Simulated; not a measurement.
**AsH3: a trial structure relaxed**

Where does AsH3 go from the start given, BiF3 (D0_3) type (Fm-3m, No. 225)?

Program: an electronic-structure code. Level of theory: DFT PBE, scalar-relativistic, plane waves, PAW. These are calculated values, not measurements.

1 further run of the same task is left out (it didn't finish).

## (1) The structure to begin with

The structure is cubic, space group Fm-3m (No. 225). The conventional cell has a = 6.436 Å, b = 6.436 Å, c = 6.436 Å, α = 90.00°, β = 90.00°, γ = 90.00°. Around H (site symmetry m-3m) lie 8 H at 2.79 Å. Around H (site symmetry -43m) lie 4 H at 2.79 Å and 4 As at 2.79 Å. As (site symmetry m-3m) has 8 H at 2.79 Å as nearest neighbours.

As a file:

```
CELL_PARAMETERS angstrom
0.00000 3.21791 3.21791
3.21791 0.00000 3.21791
3.21791 3.21791 0.00000
ATOMIC_POSITIONS crystal
H 0.50000 0.50000 0.50000
H 0.25000 0.25000 0.25000
H 0.75000 0.75000 0.75000
As 0.00000 0.00000 0.00000
```

This is candidate A: BiF3 (D0_3) type (Fm-3m, No. 225).

## (2) A first look at the start (candidate A)

input.yaml

```yaml
crystal:
  lattice:
    - [0.0, 3.2179117063, 3.2179117063]
    - [3.2179117063, 0.0, 3.2179117063]
    - [3.2179117063, 3.2179117063, 0.0]
  atoms:
    - { symbol: H, position: [0.5, 0.5, 0.5] }
    - { symbol: H, position: [0.25, 0.25, 0.25] }
    - { symbol: H, position: [0.75, 0.75, 0.75] }
    - { symbol: As, position: [0.0, 0.0, 0.0] }
basis:
  ecutwfc: 420
kpoints:
  mp_grid: { grid: [6, 6, 6] }
hamiltonian:
  xc: pbe
scf:
  occupations: { method: gaussian, width: 0.1 }
  lower_state_search: "off"
output:
  forces: true
  stress: true
  eigenvalues: true
```

The run is started by

```console
$ dft run input.yaml --threads 1 --pin off --max-ram 2560MiB --backend cpu --events-out ev --progress --plain --runs-dir out
```

Log (excerpt; [...] marks lines left out):

```text
[...]
SCF converged after 7 iterations
Free energy (F): -4896.138876 eV
[...]
E sigma→0 (E₀):  -4896.128569 eV
Entropy (-TS):   -0.020613 eV (-5.153 meV/atom)
Fermi energy:    0.610187 eV
[...]
--- Forces (eV/Å), atoms counted from 1 ---
  atom   1  H      0.00000000    -0.00000000     0.00000000
  atom   2  H      0.00000000    -0.00000000     0.00000000
  atom   3  H     -0.00000000    -0.00000000     0.00000000
  atom   4  As    -0.00000000     0.00000000     0.00000000
[...]
--- Stress (GPa, compression-positive) ---
      -14.180449       0.000000       0.000000
        0.000000     -14.180449      -0.000000
        0.000000       0.000000     -14.180449
  P = ⅓ Tr σ = -14.1804 GPa (-141.804 kbar)
--- Band table (eV; the first three rows and the last of 16) ---
  k-point 0: bands = ["-35.9533", "-35.9533", "-35.9522", "-35.9522", "-35.9522", "-9.8358", "-1.4193", "0.9132", "0.9830", "0.9830", "0.9830", "2.1111", "8.1162"]
[...]
```

Run time: 0.86 s. Hardware: 1 thread of Arm Neoverse V2, shared host; peak memory 0.29 GiB.

Read-out: pressure -14.2 GPa, largest force 0.00 eV/Å, gap on this mesh none (metal). Stress or forces are large, so a loose relaxation on a coarse mesh comes first.

(Continued in part 2 of 4.)
